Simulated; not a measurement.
# ZrSe3: a trial structure relaxed, part 2 of 3

Aim: relax ZrSe3 from this start, AlF3 type (R-3c, No. 167), and see where it ends.

DFT PBE, scalar-relativistic, plane waves, PAW. Earlier steps stand in the parts before.

### 3 Coarse relaxation

input.yaml

```yaml
crystal:
  lattice:
    - [3.2493485527, 1.8760122615, 5.4682761396]
    - [-3.2493485527, 1.8760122615, 5.4682761396]
    - [0.0, -3.7520245232, 5.4682761396]
  atoms:
    - { symbol: Zr, position: [0.5, 0.5, 0.5] }
    - { symbol: Zr, position: [0.0, 0.0, 0.0] }
    - { symbol: Se, position: [0.1775, 0.3225, 0.75] }
    - { symbol: Se, position: [0.75, 0.1775, 0.3225] }
    - { symbol: Se, position: [0.3225, 0.75, 0.1775] }
    - { symbol: Se, position: [0.8225, 0.6775, 0.25] }
    - { symbol: Se, position: [0.25, 0.8225, 0.6775] }
    - { symbol: Se, position: [0.6775, 0.25, 0.8225] }
basis:
  ecutwfc: 420
kpoints:
  mp_grid: { grid: [3, 3, 3] }
hamiltonian:
  xc: pbe
scf:
  occupations: { method: gaussian, width: 0.1 }
  lower_state_search: "off"
output:
  forces: true
  stress: true
  eigenvalues: true
relax:
  adjacent_minimum: "off"
  f_tol: 0.04
  max_steps: 70
  cell: { stress_tol: 0.4 }
```

Launch:

```sh
$ dft run input.yaml --threads 1 --pin off --max-ram 2560MiB --backend cpu --events-out ev --progress --plain --runs-dir out
```

Output:

```text
Warning: RAYON_NUM_THREADS=1 ignored (pool sized by the plan → 1); use --threads N
Engine: dft, x86_64-unknown-linux-gnu
Pseudopotentials: kind: paw
Pseudopotential: Zr, paw, valence charge 12, recommended cutoff 420 eV (normal), Zr.paw
Pseudopotential: Se, paw, valence charge 16, recommended cutoff 420 eV (normal), Se.paw
Functional definition: PBE
  parameter kappa = 0.804
  parameter beta = 0.06672455060314922
  exchange = pbe_x(kappa = kappa, mu = beta*pi^2/3)
  correlation = pbe_c(beta = beta)
Crystal: 8 atoms, lattice volume = 200.002 Å³
Basis set: ecut = 420 eV, 3895 PW (Γ), exchange–correlation on 90×90×90 points (8 copies of the dense FFT grid, shifted against one another)
Bands: 72, of which v1, the nominal top of the filled ones, is band 60 counted from 1 (59 counted from 0)
Symmetry: 12 space group operations
Space group: R-3c (ITA 167), of the structure as read, at distance tolerance 5.8e-5 Å
k-points: 6 of 27
Non-local potential: Zr, projectors of the file, l = 0: 3, l = 1: 2, l = 2: 2, l = 3: 2
Non-local potential: Se, projectors of the file, l = 0: 2, l = 1: 2, l = 2: 3, l = 3: 1
PAW form: soft (Blöchl's): semilocal exchange-correlation on the pseudo side does not see the compensation charge
PAW one-centre angular grid: Zr, 590 points (default); XC on 64 Gauss nodes
PAW one-centre angular grid: Se, 590 points (default); XC on 64 Gauss nodes
Initial density: superposition of atomic densities (neutral atoms: chi_scale 0, normalization atom), corrected by the library's trained network
Initial wavefunctions: pseudopotential atomic-orbital guess
Functional: x = pbe(κ = 0.804, μ = 0.2195149727645171), c = pbe(β = 0.06672455060314922)
SCF iter   1: F=—  HF=-41181.220912 eV  |F-HF|=—  |Δ(HF+E_count)|=         —  Δρ=2.24e-3  dr2=8.10e-3  ethr=1.77e-3  ⟨swp⟩=5.8  Hψ=1467  notcnv=0  defer=6
preconditioner: auto → LDOS  [insulator: Δε(μ)=0.173 eV  Ē_g=8.910 eV  σ=0.100 eV  W_gap=0.77  n_scr=58 (ndim 8)  ℏωp=17.4 eV  f_vac=0.147  D(μ)=6.08/eV (n_scr^D=52)  ε∞_Penn≈4.8  β→1.0]
SCF iter   2: F=—  HF=-41181.224579 eV  |F-HF|=—  |Δ(HF+E_count)|=   3.67e-3  Δρ=9.71e-4  dr2=4.10e-3  ethr=6.75e-6  ⟨swp⟩=2.7  Hψ=869  notcnv=0  defer=16
SCF iter   3: F=—  HF=-41181.223540 eV  |F-HF|=—  |Δ(HF+E_count)|=   1.04e-3  Δρ=2.37e-4  dr2=1.31e-4  ethr=3.42e-6  ⟨swp⟩=2.0  Hψ=535  notcnv=0  defer=16
SCF iter   4: F=—  HF=-41181.223580 eV  |F-HF|=—  |Δ(HF+E_count)|=   3.94e-5  Δρ=6.06e-5  dr2=6.97e-6  ethr=1.09e-7  ⟨swp⟩=2.0  Hψ=570  notcnv=0  defer=16
SCF iter   5: F=—  HF=-41181.223612 eV  |F-HF|=—  |Δ(HF+E_count)|=   3.25e-5  Δρ=1.43e-5  dr2=4.81e-7  ethr=5.81e-9  ⟨swp⟩=2.0  Hψ=765  notcnv=0  defer=16
SCF iter   6: F=-41181.223612 eV  HF=-41181.223612 eV  |F-HF|=2.23e-8  |Δ(HF+E_count)|=   1.77e-7  Δρ=4.13e-6  dr2=2.81e-8  ethr=8.33e-11  ⟨swp⟩=9.2  Hψ=1933  notcnv=0
SCF 1 converged in 6 iterations: F = -41181.223612 eV  dr2 = 2.81e-8
relax step   1: F+E_penalty+E_count = -41181.22361241 eV  Δ(F+E_penalty+E_count) = +0.000e0 eV  max|allowed force component| = 1.314e0 eV/Å  Δτ_max = 0.0000 Å  P = +29.128 GPa  Ω = 200.002 Å³  (6 SCF iters, dr2 threshold 1.00e-7 eV, accepted)
Crystal: 8 atoms, lattice volume = 230.174 Å³
Basis set: ecut = 420 eV, 4489 PW (Γ), exchange–correlation on 90×90×90 points (8 copies of the dense FFT grid, shifted against one another)
Initial density: handed on by an earlier stage of this run
Initial wavefunctions: those handed on with the density
iter 1 solved again at ethr=1.67e-3 eV; its pass at ethr=3.10e-3 eV (dr2=2.01e0 eV) is discarded
SCF iter   1: F=—  HF=-41185.606800 eV  |F-HF|=—  |Δ(HF+E_count)|=         —  Δρ=1.62e-2  dr2=2.00e0  ethr=1.67e-3  ⟨swp⟩=2.2  Hψ=2283  notcnv=0
preconditioner: auto → LDOS  [insulator: Δε(μ)=0.211 eV  Ē_g=8.521 eV  σ=0.100 eV  W_gap=0.83  n_scr=58 (ndim 8)  ℏωp=16.2 eV  f_vac=0.199  D(μ)=6.65/eV (n_scr^D=58)  ε∞_Penn≈4.6  β→1.0]
SCF iter   2: F=—  HF=-41185.510158 eV  |F-HF|=—  |Δ(HF+E_count)|=   9.66e-2  Δρ=1.90e-2  dr2=2.07e0  ethr=1.66e-3  ⟨swp⟩=3.8  Hψ=1043  notcnv=0  defer=5
SCF iter   3: F=—  HF=-41185.075063 eV  |F-HF|=—  |Δ(HF+E_count)|=   4.35e-1  Δρ=1.78e-3  dr2=1.98e-2  ethr=1.66e-3  ⟨swp⟩=3.0  Hψ=652  notcnv=0  defer=18
SCF iter   4: F=—  HF=-41185.072061 eV  |F-HF|=—  |Δ(HF+E_count)|=   3.00e-3  Δρ=3.44e-4  dr2=2.90e-4  ethr=1.65e-5  ⟨swp⟩=2.0  Hψ=763  notcnv=0  defer=18
SCF iter   5: F=—  HF=-41185.072103 eV  |F-HF|=—  |Δ(HF+E_count)|=   4.19e-5  Δρ=1.97e-4  dr2=1.74e-4  ethr=2.42e-7  ⟨swp⟩=2.0  Hψ=789  notcnv=0  defer=18
SCF iter   6: F=—  HF=-41185.072037 eV  |F-HF|=—  |Δ(HF+E_count)|=   6.61e-5  Δρ=6.70e-5  dr2=1.77e-5  ethr=1.45e-7  ⟨swp⟩=2.0  Hψ=758  notcnv=0  defer=18
SCF iter   7: F=-41185.072039 eV  HF=-41185.072039 eV  |F-HF|=2.18e-7  |Δ(HF+E_count)|=   2.20e-6  Δρ=1.21e-5  dr2=4.22e-7  ethr=6.67e-10  ⟨swp⟩=9.8  Hψ=2580  notcnv=0
SCF 2 converged in 7 iterations: F = -41185.072039 eV  dr2 = 4.22e-7
relax step   2: F+E_penalty+E_count = -41185.07203853 eV  Δ(F+E_penalty+E_count) = -3.848e0 eV  max|allowed force component| = 5.152e-1 eV/Å  Δτ_max = 0.0512 Å  P = +10.732 GPa  Ω = 230.174 Å³  energy of the carried Pulay correction = -4.677e-3 eV  (7 SCF iters, dr2 threshold 8.00e-7 eV, accepted)
Crystal: 8 atoms, lattice volume = 251.378 Å³
Basis set: ecut = 420 eV, 4927 PW (Γ), exchange–correlation on 90×90×90 points (8 copies of the dense FFT grid, shifted against one another)
iter 1 solved again at ethr=6.69e-4 eV; its pass at ethr=3.10e-3 eV (dr2=8.03e-1 eV) is discarded
SCF iter   1: F=—  HF=-41186.238033 eV  |F-HF|=—  |Δ(HF+E_count)|=         —  Δρ=9.92e-3  dr2=8.03e-1  ethr=6.69e-4  ⟨swp⟩=2.3  Hψ=2321  notcnv=0
preconditioner: auto → LDOS  [metal: Δε(μ)=0.046 eV  Ē_g=7.978 eV  σ=0.100 eV  W_gap=0.25  n_scr=58 (ndim 8)  ℏωp=15.5 eV  f_vac=0.201  D(μ)=9.71/eV (n_scr^D=64)  β→1.0]
SCF iter   2: F=—  HF=-41186.120885 eV  |F-HF|=—  |Δ(HF+E_count)|=   1.17e-1  Δρ=8.53e-3  dr2=4.28e-1  ethr=6.69e-4  ⟨swp⟩=3.8  Hψ=907  notcnv=0  defer=4
SCF iter   3: F=—  HF=-41186.038530 eV  |F-HF|=—  |Δ(HF+E_count)|=   8.24e-2  Δρ=8.94e-4  dr2=4.89e-3  ethr=3.57e-4  ⟨swp⟩=3.0  Hψ=672  notcnv=0  defer=10
SCF iter   4: F=—  HF=-41186.039645 eV  |F-HF|=—  |Δ(HF+E_count)|=   1.12e-3  Δρ=3.57e-4  dr2=2.91e-4  ethr=4.07e-6  ⟨swp⟩=2.0  Hψ=633  notcnv=0  defer=10
SCF iter   5: F=—  HF=-41186.039675 eV  |F-HF|=—  |Δ(HF+E_count)|=   2.97e-5  Δρ=9.55e-5  dr2=2.44e-5  ethr=2.42e-7  ⟨swp⟩=2.0  Hψ=783  notcnv=0  defer=10
SCF iter   6: F=—  HF=-41186.039672 eV  |F-HF|=—  |Δ(HF+E_count)|=   3.02e-6  Δρ=4.19e-5  dr2=7.06e-6  ethr=2.04e-8  ⟨swp⟩=2.0  Hψ=778  notcnv=0  defer=10
SCF iter   7: F=-41186.039672 eV  HF=-41186.039671 eV  |F-HF|=1.57e-7  |Δ(HF+E_count)|=   7.40e-7  Δρ=1.15e-5  dr2=2.84e-7  ethr=6.67e-10  ⟨swp⟩=9.7  Hψ=2262  notcnv=0
SCF 3 converged in 7 iterations: F = -41186.039672 eV  dr2 = 2.84e-7
relax step   3: F+E_penalty+E_count = -41186.03967152 eV  Δ(F+E_penalty+E_count) = -9.676e-1 eV  max|allowed force component| = 1.113e-1 eV/Å  Δτ_max = 0.0549 Å  P = +2.876 GPa  Ω = 251.378 Å³  energy of the carried Pulay correction = -7.593e-3 eV  (7 SCF iters, dr2 threshold 8.00e-7 eV, accepted)
[... from here on, the SCF cycles and remarks between the steps are left out ...]
relax step   4: F+E_penalty+E_count = -41186.18534785 eV  Δ(F+E_penalty+E_count) = -1.457e-1 eV  max|allowed force component| = 3.544e-2 eV/Å  Δτ_max = 0.0765 Å  P = +0.660 GPa  Ω = 265.636 Å³  energy of the carried Pulay correction = -9.407e-3 eV  (7 SCF iters, dr2 threshold 8.00e-7 eV, accepted)
relax step   5: F+E_penalty+E_count = -41186.29775977 eV  Δ(F+E_penalty+E_count) = -1.124e-1 eV  max|allowed force component| = 6.468e-2 eV/Å  Δτ_max = 0.1625 Å  P = -0.020 GPa  Ω = 277.029 Å³  energy of the carried Pulay correction = -1.078e-2 eV  (7 SCF iters, dr2 threshold 8.00e-7 eV, accepted)
relax step   6: F+E_penalty+E_count = -41186.36530725 eV  Δ(F+E_penalty+E_count) = -6.755e-2 eV  max|allowed force component| = 3.587e-2 eV/Å  Δτ_max = 0.1974 Å  P = -1.020 GPa  Ω = 287.465 Å³  energy of the carried Pulay correction = -1.198e-2 eV  (7 SCF iters, dr2 threshold 2.61e-7 eV, accepted)
relax step   7: F+E_penalty+E_count = -41186.41411127 eV  Δ(F+E_penalty+E_count) = -4.880e-2 eV  max|allowed force component| = 1.490e-2 eV/Å  Δτ_max = 0.0262 Å  P = -0.677 GPa  Ω = 284.317 Å³  energy of the carried Pulay correction = -1.163e-2 eV  (6 SCF iters, dr2 threshold 8.00e-7 eV, accepted)
relax step   8: F+E_penalty+E_count = -41186.51912158 eV  Δ(F+E_penalty+E_count) = -1.050e-1 eV  max|allowed force component| = 1.528e-3 eV/Å  Δτ_max = 0.0971 Å  P = -1.340 GPa  Ω = 283.637 Å³  energy of the carried Pulay correction = -1.155e-2 eV  (6 SCF iters, dr2 threshold 8.00e-7 eV, accepted)
relax step   9: F+E_penalty+E_count = -41186.63023175 eV  Δ(F+E_penalty+E_count) = -1.111e-1 eV  max|allowed force component| = 3.002e-3 eV/Å  Δτ_max = 0.0394 Å  P = -1.381 GPa  Ω = 277.908 Å³  energy of the carried Pulay correction = -1.088e-2 eV  (7 SCF iters, dr2 threshold 8.00e-7 eV, accepted)
relax step  10: F+E_penalty+E_count = -41186.69746829 eV  Δ(F+E_penalty+E_count) = -6.724e-2 eV  max|allowed force component| = 5.091e-4 eV/Å  Δτ_max = 0.0319 Å  P = +0.398 GPa  Ω = 264.620 Å³  energy of the carried Pulay correction = -9.282e-3 eV  (8 SCF iters, dr2 threshold 8.00e-7 eV, accepted)
relax step  11: F+E_penalty+E_count = -41186.69962797 eV  Δ(F+E_penalty+E_count) = -2.160e-3 eV  max|allowed force component| = 2.884e-4 eV/Å  Δτ_max = 0.0068 Å  P = +0.007 GPa  Ω = 265.654 Å³  energy of the carried Pulay correction = -9.410e-3 eV  (5 SCF iters, dr2 threshold 6.35e-7 eV, accepted)
relax step  12: F+E_penalty+E_count = -41186.88154186 eV  Δ(F+E_penalty+E_count) = -1.819e-1 eV  max|allowed force component| = 3.527e-4 eV/Å  Δτ_max = 0.0000 Å  P = +1.013 GPa  Ω = 265.654 Å³  stress off target by 1.47e0 GPa  SCF on the basis re-selected at this cell (its energy is not comparable with the rows above)  (7 SCF iters)
relax step  13: F+E_penalty+E_count = -41186.91941992 eV  Δ(F+E_penalty+E_count) = -3.788e-2 eV  max|allowed force component| = 4.953e-4 eV/Å  Δτ_max = 0.0048 Å  P = +0.191 GPa  Ω = 266.743 Å³  energy of the carried Pulay correction = -1.167e-4 eV  (6 SCF iters, dr2 threshold 8.00e-7 eV, accepted)
relax step  14: F+E_penalty+E_count = -41186.92456999 eV  Δ(F+E_penalty+E_count) = -5.150e-3 eV  max|allowed force component| = 1.836e-3 eV/Å  Δτ_max = 0.0066 Å  P = +0.062 GPa  Ω = 265.087 Å³  energy of the carried Pulay correction = -1.621e-5 eV  (8 SCF iters, accepted)
iter 1 solved again at ethr=1.82e-7 eV; its pass at ethr=3.10e-3 eV (dr2=2.18e-4 eV) is discarded
SCF iter   1: F=—  HF=-41186.901745 eV  |F-HF|=—  |Δ(HF+E_count)|=         —  Δρ=4.41e-4  dr2=1.31e-5  ethr=1.82e-7  ⟨swp⟩=4.0  Hψ=2448  notcnv=0
preconditioner: auto → Resta (q_TF=auto, 2.391 Å⁻¹)  ε∞=4.9  [insulator: Δε(μ)=0.515 eV  Ē_g=7.625 eV  σ=0.100 eV  W_gap=1.00  n_scr=50 (ndim 8)  ℏωp=15.1 eV  f_vac=0.234  D(μ)=0.00/eV (n_scr^D=0)  ε∞_Penn≈4.9]
SCF iter   2: F=—  HF=-41186.917383 eV  |F-HF|=—  |Δ(HF+E_count)|=   1.56e-2  Δρ=2.22e-4  dr2=2.91e-6  ethr=1.09e-8  ⟨swp⟩=3.0  Hψ=666  notcnv=0
SCF iter   3: F=—  HF=-41186.924523 eV  |F-HF|=—  |Δ(HF+E_count)|=   7.14e-3  Δρ=2.77e-5  dr2=1.87e-7  ethr=2.42e-9  ⟨swp⟩=3.0  Hψ=614  notcnv=0
SCF iter   4: F=—  HF=-41186.924653 eV  |F-HF|=—  |Δ(HF+E_count)|=   1.30e-4  Δρ=4.05e-6  dr2=3.75e-8  ethr=1.56e-10  ⟨swp⟩=2.0  Hψ=561  notcnv=0
SCF iter   5: F=—  HF=-41186.924655 eV  |F-HF|=—  |Δ(HF+E_count)|=   2.05e-6  Δρ=1.13e-6  dr2=5.80e-9  ethr=3.13e-11  ⟨swp⟩=3.0  Hψ=855  notcnv=0
SCF iter   6: F=-41186.924655 eV  HF=-41186.924655 eV  |F-HF|=5.06e-9  |Δ(HF+E_count)|=   3.11e-8  Δρ=4.34e-7  dr2=9.64e-10  ethr=4.27e-12  ⟨swp⟩=5.8  Hψ=1598  notcnv=0
SCF 15 converged in 6 iterations: F = -41186.924655 eV  dr2 = 9.64e-10
relax step  15: F+E_penalty+E_count = -41186.92465546 eV  Δ(F+E_penalty+E_count) = -8.547e-5 eV  max|allowed force component| = 1.838e-3 eV/Å  Δτ_max = 0.0000 Å  P = +0.062 GPa  Ω = 265.087 Å³  stress off target by 6.58e-2 GPa  SCF on the basis re-selected at this cell (its energy is not comparable with the rows above)  (6 SCF iters)
basis re-selected at this cell: Δ(F+E_penalty+E_count) = -8.547e-5 eV, ΔP = -0.000 GPa vs the last step (what re-selecting the basis moved, of the pressure what is left beyond the Pulay correction that the steps carried, after the strain that the cell walked since its last selection, with what the two solves' SCF thresholds leave and, on support functions, any second-order correction that the steps lacked; it is no measure of the basis error at this ecutwfc). This SCF's stress stands 6.58e-2 GPa from its target on what of the cell is left free (relax.cell.stress_tol is 4.00e-1 GPa) and its largest allowed force component is 1.84e-3 eV/Å (relax.f_tol is 4.00e-2 eV/Å): within both
SCF converged after 6 iterations
Free energy (F): -41186.924655 eV
Harris-Foulkes:  -41186.924655 eV  (|F-HF|=5.06e-9)
Internal energy: -41186.924634 eV  (E = F + TS)
E sigma→0 (E₀):  -41186.924645 eV
Entropy (-TS):   -0.000022 eV (-0.003 meV/atom)
Fermi energy:    5.333004 eV
--- Per-component energies (eV) ---
  E_band       = -2961.479599
  E_kinetic    = 1371.541291
  E_local      = -19843.673462  (includes V_loc(G=0)·N_el)
  E_nonlocal   = -3417.521458
  E_hartree    = 9370.227416
  E_xc         = -945.462608
  E_vxc        = -966.393695  (∫ρ·V_xc dr)
  E_paw        = -17374.730833  (= ΣΔE_a)
  E_vpaw       = 1154.116193  (= ΣTr[D̂ρ^β])
  E_aug_tail   = -0.003484  (compensation charges beyond the density's cutoff)
  E_ewald      = -10347.301495
  E_smearing   = -0.000022  (= −TS)
  E_closure    = -0.000000  (closes the sum)
  Σ components = -41186.924655   (vs F -41186.924655, Δ=0.00e0)
--- Forces (eV/Å), atoms counted from 1 ---
  atom   1  Zr     0.00000000     0.00000000    -0.00000000
  atom   2  Zr    -0.00000000    -0.00000000     0.00000000
  atom   3  Se     0.00183787    -0.00000000     0.00000000
  atom   4  Se    -0.00091893     0.00159164     0.00000000
  atom   5  Se    -0.00091893    -0.00159164    -0.00000000
  atom   6  Se    -0.00183787     0.00000000     0.00000000
  atom   7  Se     0.00091893    -0.00159164    -0.00000000
  atom   8  Se     0.00091893     0.00159164     0.00000000
  max |Σ_I F_I| component: 4.34e-19 eV/Å
--- Stress (GPa, compression-positive) ---
        0.060219      -0.000000       0.000000
       -0.000000       0.060219      -0.000000
        0.000000      -0.000000       0.065837
  P = ⅓ Tr σ = 0.0621 GPa (0.621 kbar)
--- Band table (eV; the first three rows and the last of 6) ---
  k-point 0: bands = ["-44.2471", "-44.2405", "-42.0974", "-42.0974", "-42.0974", "-42.0974", "-42.0973", "-42.0960", "-42.0956", "-42.0946", "-42.0946", "-42.0919", "-42.0919", "-42.0905", "-42.0360", "-42.0360", "-42.0351", "-42.0351", "-42.0351", "-42.0300", "-42.0219", "-42.0219", "-42.0218", "-42.0217", "-42.0217", "-42.0214", "-42.0004", "-42.0004", "-42.0004", "-41.9995", "-41.9995", "-41.9993", "-22.3123", "-22.3123", "-22.3054", "-22.3021", "-22.3021", "-22.3019", "-8.0304", "-7.0706", "-7.0706", "-6.7535", "-6.7535", "-6.1520", "-0.1629", "1.0028", "1.0028", "1.6892", "1.6892", "1.7897", "1.7897", "2.6227", "2.9787", "3.0180", "4.0828", "4.0828", "5.6293", "5.6293", "5.8740", "5.9567", "6.0367", "6.0367", "6.0459", "6.0459", "6.1965", "7.5419", "7.5419", "8.1511", "8.1824", "8.1824", "9.9113", "10.0798"]
  k-point 1: bands = ["-44.2455", "-44.2421", "-42.0974", "-42.0974", "-42.0974", "-42.0973", "-42.0969", "-42.0960", "-42.0956", "-42.0949", "-42.0939", "-42.0926", "-42.0916", "-42.0909", "-42.0358", "-42.0353", "-42.0352", "-42.0351", "-42.0344", "-42.0315", "-42.0219", "-42.0218", "-42.0218", "-42.0217", "-42.0216", "-42.0215", "-42.0004", "-42.0004", "-42.0002", "-41.9997", "-41.9995", "-41.9994", "-22.3098", "-22.3097", "-22.3047", "-22.3047", "-22.3045", "-22.3028", "-7.8102", "-7.3271", "-7.0005", "-6.8428", "-6.6406", "-6.3556", "0.4245", "1.2321", "1.3035", "1.6468", "1.6633", "2.0885", "2.0993", "2.6766", "2.7700", "2.8722", "3.2603", "3.8284", "3.9747", "5.0146", "5.5995", "5.7680", "5.9352", "6.0484", "6.4958", "6.5222", "6.7705", "7.5580", "7.6633", "7.6772", "8.6545", "8.9419", "10.4565", "10.7518"]
  k-point 2: bands = ["-44.2455", "-44.2421", "-42.0974", "-42.0974", "-42.0973", "-42.0973", "-42.0969", "-42.0961", "-42.0952", "-42.0946", "-42.0938", "-42.0928", "-42.0919", "-42.0914", "-42.0360", "-42.0355", "-42.0354", "-42.0351", "-42.0339", "-42.0313", "-42.0219", "-42.0218", "-42.0218", "-42.0217", "-42.0217", "-42.0215", "-42.0004", "-42.0003", "-42.0001", "-41.9998", "-41.9995", "-41.9995", "-22.3128", "-22.3090", "-22.3086", "-22.3026", "-22.3017", "-22.3015", "-7.7543", "-7.1860", "-7.1001", "-6.8125", "-6.7629", "-6.4314", "0.3293", "1.2970", "1.4211", "1.6120", "1.8796", "2.2332", "2.5012", "2.8438", "3.0048", "3.0384", "3.2437", "3.9807", "3.9999", "4.5271", "4.5760", "4.7470", "5.8224", "5.9681", "6.1145", "7.2436", "7.3611", "7.5556", "7.5851", "7.9388", "8.1582", "8.6693", "8.9953", "11.1243"]
  k-point 5: bands = ["-44.2438", "-44.2438", "-42.0973", "-42.0973", "-42.0973", "-42.0973", "-42.0965", "-42.0965", "-42.0947", "-42.0940", "-42.0940", "-42.0926", "-42.0926", "-42.0919", "-42.0358", "-42.0357", "-42.0353", "-42.0352", "-42.0326", "-42.0326", "-42.0218", "-42.0218", "-42.0218", "-42.0217", "-42.0216", "-42.0216", "-42.0003", "-42.0002", "-42.0000", "-41.9998", "-41.9997", "-41.9996", "-22.3113", "-22.3102", "-22.3068", "-22.3042", "-22.3027", "-22.3011", "-7.4619", "-7.4046", "-7.0304", "-6.8522", "-6.7636", "-6.6440", "0.9324", "1.0909", "1.6498", "1.9853", "2.1333", "2.4655", "2.4905", "2.5958", "2.7824", "2.8621", "3.7755", "3.7862", "3.8545", "4.1179", "4.2431", "4.5143", "5.0135", "5.0253", "6.7877", "7.1236", "7.5845", "7.6728", "7.7061", "7.8677", "8.0366", "8.5728", "9.8661", "10.8551"]
--- Relaxed structure (13 steps of the walk, 13 accepted, 2 SCFs on fresh bases) ---
  F+E_penalty+E_count = -41186.92465546 eV   max|allowed force component| = 1.838e-3 eV/Å   (the final SCF, on the basis selected at the relaxed cell)
  cell:  # Å, volume = 265.0873 Å³
    - [4.078506328774511, 2.3547267267815126, 4.600405279060985]
    - [-4.078506328774511, 2.3547267267815126, 4.600405279060985]
    - [-6.008153350009111e-33, -4.709453453647155, 4.600405279017924]
  atoms:
    - { symbol: Zr, position: [0.49999999999999994, 0.49999999999999994, 0.5] }
    - { symbol: Zr, position: [6.174365328091213e-21, -6.611607357905619e-19, 6.549863704586451e-19] }
    - { symbol: Se, position: [0.2492466845854786, 0.2507533154145213, 0.75] }
    - { symbol: Se, position: [0.7500000000000001, 0.2492466845854785, 0.2507533154145213] }
    - { symbol: Se, position: [0.2507533154145212, 0.75, 0.24924668458547863] }
    - { symbol: Se, position: [0.7507533154145214, 0.7492466845854786, 0.24999999999999994] }
    - { symbol: Se, position: [0.24999999999999994, 0.7507533154145216, 0.7492466845854788] }
    - { symbol: Se, position: [0.7492466845854787, 0.25, 0.7507533154145214] }
```

Run time: 2.6 min. Hardware: 1 thread of Intel Xeon Platinum 8259CL at 2.50GHz (Skylake/Cascade Lake), shared host; peak memory 0.58 GiB.

The steps of the relaxation:

| step | energy from step 1 (eV/cell) | largest force component (eV/Å) | pressure (GPa) | volume (Å³) |
| --- | --- | --- | --- | --- |
| 1 | 0.0000 | 1.3138 | 29.13 | 200.00 |
| 2 | -3.8484 | 0.5152 | 10.73 | 230.17 |
| 3 | -4.8161 | 0.1113 | 2.88 | 251.38 |
| 4 | -4.9617 | 0.0354 | 0.66 | 265.64 |
| 5 | -5.0741 | 0.0647 | -0.02 | 277.03 |
| 6 | -5.1417 | 0.0359 | -1.02 | 287.47 |
| 7 | -5.1905 | 0.0149 | -0.68 | 284.32 |
| 8 | -5.2955 | 0.0015 | -1.34 | 283.64 |
| 9 | -5.4066 | 0.0030 | -1.38 | 277.91 |
| 10 | -5.4739 | 0.0005 | 0.40 | 264.62 |
| 11 | -5.4760 | 0.0003 | 0.01 | 265.65 |
| 12 | -5.6579 | 0.0004 | 1.01 | 265.65 |
| 13 | -5.6958 | 0.0005 | 0.19 | 266.74 |
| 14 | -5.7010 | 0.0018 | 0.06 | 265.09 |
| 15 | -5.7010 | 0.0018 | 0.06 | 265.09 |

Step 1 is the start. Steps 12, 15 each repeat the geometry before them on a plane-wave basis chosen anew, so the energy can jump there without any move.

Lengths and angles in the start's conventional setting:

|  | before | after | change |
| --- | --- | --- | --- |
| a (Å) | 6.499 | 8.157 | +25.5 % |
| b (Å) | 6.499 | 8.157 | +25.5 % |
| c (Å) | 16.405 | 13.801 | -15.9 % |
| volume (Å³/atom) | 25.00 | 33.14 | +32.5 % |
| shortest distance (Å) | 2.369 | 2.621 | +10.6 % |
| space group (0.01 Å) | R-3c | R-3c | same |

Forces and stress were held to the start's 12 operations: a distortion of lower symmetry was not tested.

(Part 2 of 3 ends here.)
